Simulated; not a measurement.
# RbIr: from a guess to a relaxed structure, part 3 of 3

The task: take a trial cell of RbIr to zero force and stress.

DFT PBE, scalar-relativistic, plane waves, PAW. The steps go on from the part before.

## (4) Spin check on a coarse mesh

input.yaml

```yaml
crystal:
  lattice:
    - [2.9253566903, 0.0, 0.0]
    - [-1.4626783452, 2.5334332089, 0.0]
    - [0.0, 0.0, 6.0187906737]
  atoms:
    - { symbol: Rb, position: [0.0, 0.0, 0.0] }
    - { symbol: Ir, position: [0.0, 0.0, 0.5], spin: 1.0 }
basis:
  ecutwfc: 420
kpoints:
  mp_grid: { grid: [6, 6, 4] }
hamiltonian:
  xc: pbe
scf:
  occupations: { method: gaussian, width: 0.1 }
  lower_state_search: "off"
output:
  forces: true
  stress: true
  eigenvalues: true
  populations: true
magnetization:
  spin_polarized: true
```

Run with:

```
dft run input.yaml --threads 1 --pin off --max-ram 2048MiB --backend cpu --events-out ev --progress --plain --runs-dir out
```

What it wrote, cut to the lines that bear on the results:

```text
[...]
SCF converged after 18 iterations
Magnetization: 0.1190 μB (13.0595 up, 12.9405 down)
Absolute magnetization: 0.1390 μB (∫|ρ↑−ρ↓|, with the PAW one-centre terms)
Spin contamination: 0.0002 ħ² per cell (⟨S²⟩ above its minimum at these occupations)
Per-site moments (μB) at R_I (Å): [(-0.002303483885479878, 1.2067096347414705), (0.12433100737550576, 1.2067096347414705)]
Free energy (F): -15199.934011 eV
[...]
  P = ⅓ Tr σ = 0.0076 GPa (0.076 kbar)
--- Band table (eV; the first three rows and the last of 42) ---
  k-point 0 ↑: bands = ["-77.5002", "-34.4164", "-34.4164", "-33.9714", "-16.5513", "-0.2238", "2.2842", "2.2842", "7.4638", "11.1692", "12.0329", "12.0329", "14.0699", "14.0699", "15.2489", "15.6327", "19.3139", "19.3139"]
[...]
--- Löwdin populations: 2 sites ---
  site symbol       q [e]    m [muB]
     0     Rb      8.3018    -0.0032
     1     Ir     17.2698     0.1294
  spilling = 0.016479 (of n_electrons = 26.000000)
```

It took 8 s on 1 thread of Arm Neoverse N1, shared host; peak memory 0.32 GiB.

By site:

| atom | moment in the atom's sphere (μB) | Löwdin electrons |
| --- | --- | --- |
| Rb1 | 0.00 | 8.30 |
| Ir2 | 0.12 | 17.27 |

The Löwdin counts miss 0.43 of the 26 electrons, which the atomic orbitals do not span, so they are no charges.

The same cell is solved with trial moments on Ir. The largest site moment that stays is 0.12 μB and the cell's total 0.12 μB. The workflow keeps spin only above 0.25 μB on a site, so the next run goes without spin.

## (5) Relaxation on the finer mesh

The end of the coarse run is made exact in the group found at a tolerance of 0.06 Å and reduced to its primitive cell.

input.yaml

```yaml
crystal:
  lattice:
    - [2.9253566903, 0.0, 0.0]
    - [-1.4626783452, 2.5334332089, 0.0]
    - [0.0, 0.0, 6.0187906737]
  atoms:
    - { symbol: Rb, position: [0.0, 0.0, 0.0] }
    - { symbol: Ir, position: [0.0, 0.0, 0.5] }
basis:
  ecutwfc: 420
kpoints:
  mp_grid: { grid: [24, 24, 10] }
hamiltonian:
  xc: pbe
scf:
  occupations: { method: gaussian, width: 0.1 }
output:
  forces: true
  stress: true
  eigenvalues: true
relax:
  adjacent_minimum: "off"
  f_tol: 0.01
  max_steps: 80
  cell: { stress_tol: 0.05 }
```

Run with:

```
dft run input.yaml --threads 1 --pin off --max-ram 2048MiB --backend cpu --events-out ev --progress --plain --runs-dir out
```

What it wrote, cut to the lines that bear on the results:

```text
Warning: RAYON_NUM_THREADS=1 ignored (pool sized by the plan → 1); use --threads N
[...]
Pseudopotentials: kind: paw
Pseudopotential: Rb, paw, valence charge 9, recommended cutoff 420 eV (normal), Rb.paw
Pseudopotential: Ir, paw, valence charge 17, recommended cutoff 420 eV (normal), Ir.paw
Functional definition: PBE
[...]
Crystal: 2 atoms, lattice volume = 44.606 Å³
[...]
  F+E_penalty+E_count = -15199.92198242 eV   max|allowed force component| = 1.233e-32 eV/Å   (the final SCF, on the basis selected at the relaxed cell)
  cell:  # Å, volume = 44.5438 Å³
    - [2.918670833942223, 2.8801547131426842e-11, 4.826178951228755e-20]
    - [-1.4593354169960542, 2.527643087464277, -2.4130894756553283e-20]
    - [9.929647539309209e-20, 6.972833080719662e-33, 6.037912823204155]
  atoms:
    - { symbol: Rb, position: [-2.5717082194491812e-37, 2.9303653185076454e-48, -2.8298997121333476e-73] }
    - { symbol: Ir, position: [0.0, 0.0, 0.5000000000000001] }
```

It took 2 min on 1 thread of Arm Neoverse N1, shared host; peak memory 0.56 GiB.

The steps of the relaxation:

```csv
step,energy from step 1 (eV/cell),largest force component (eV/Å),pressure (GPa),volume (Å³)
1,0.0000,0.0000,-0.13,44.61
2,0.0002,0.0000,-0.05,44.59
3,-0.0007,0.0000,-0.01,44.54
4,-0.0007,0.0000,-0.01,44.54
```

Step 1 is the start. Step 4 repeats the geometry before it on a plane-wave basis chosen anew for that cell, so its energy need not be comparable with the rows above. Step 2 was tried and not accepted.

|  | before | after | change |
| --- | --- | --- | --- |
| a (Å) | 2.925 | 2.919 | -0.2 % |
| b (Å) | 2.925 | 2.919 | -0.2 % |
| c (Å) | 6.019 | 6.038 | +0.3 % |
| volume (Å³/atom) | 22.30 | 22.27 | -0.1 % |
| shortest distance (Å) | 2.925 | 2.919 | -0.2 % |
| space group (0.01 Å) | P6/mmm | P6/mmm | same |

The run keeps the 24 symmetry operations of the start, so it could not have lowered the symmetry.

## (6) A run with other settings

input.yaml

```yaml
crystal:
  lattice:
    - [2.9186708339, 0.0, 0.0]
    - [-1.459335417, 2.5276430875, 0.0]
    - [0.0, 0.0, 6.0379128232]
  atoms:
    - { symbol: Rb, position: [0.0, 0.0, 0.0] }
    - { symbol: Ir, position: [0.0, 0.0, 0.5] }
basis:
  ecutwfc: 420
  ecutrho_ratio: 0
kpoints:
  mp_grid: { grid: [24, 24, 10] }
hamiltonian:
  xc: pbe
scf:
  occupations: { method: gaussian, width: 0.1 }
  max_iter: 60
output:
  forces: true
  eigenvalues: true
  stress: true
```

Run with:

```
dft run input.yaml --threads 1 --pin off --max-ram 2048MiB --backend cpu --events-out ev --progress --plain --runs-dir out
```

What it wrote:

```text
Error: invalid value for `basis.ecutrho_ratio`: must be in [1, 1024]; got 0
```

Wall time 0.09 s (1 thread of Arm Neoverse N1, shared host); peak memory 0.081 GiB.

## (7) Why it ended so

The run ended at the input check. The line that matters: «invalid value for `basis.ecutrho_ratio`: must be in [1, 1024]; got 0»

The suspect setting: basis.ecutrho_ratio is 0. A value lies outside the range that the key allows.

Remedy: delete basis.ecutrho_ratio (the default then holds).

## (8) Summary of results

What follows sums up all 3 parts. Changes of volume or cell count from the first structure of part 1.

| quantity | value |
| --- | --- |
| symmetry at the end (tolerance 0.05 Å) | space group P6/mmm (No. 191) |
| conventional cell | a = 2.919 Å, b = 2.919 Å, c = 6.038 Å, α = 90.00°, β = 90.00°, γ = 120.00° |
| volume | 22.27 Å³/atom |
| energy over the elements | +1.37 eV/atom |
| gap on the mesh | none (metal) |

The space group P6/mmm (No. 191) is kept, and the volume per atom shrinks by 34.4 % from the first guess. The formation energy is positive, so the separate elements lie lower. No finished test with a distortion of lower symmetry is shown, so the end may be a saddle point. Spin-orbit coupling is left out for Ir. Other magnetic orders were not searched.
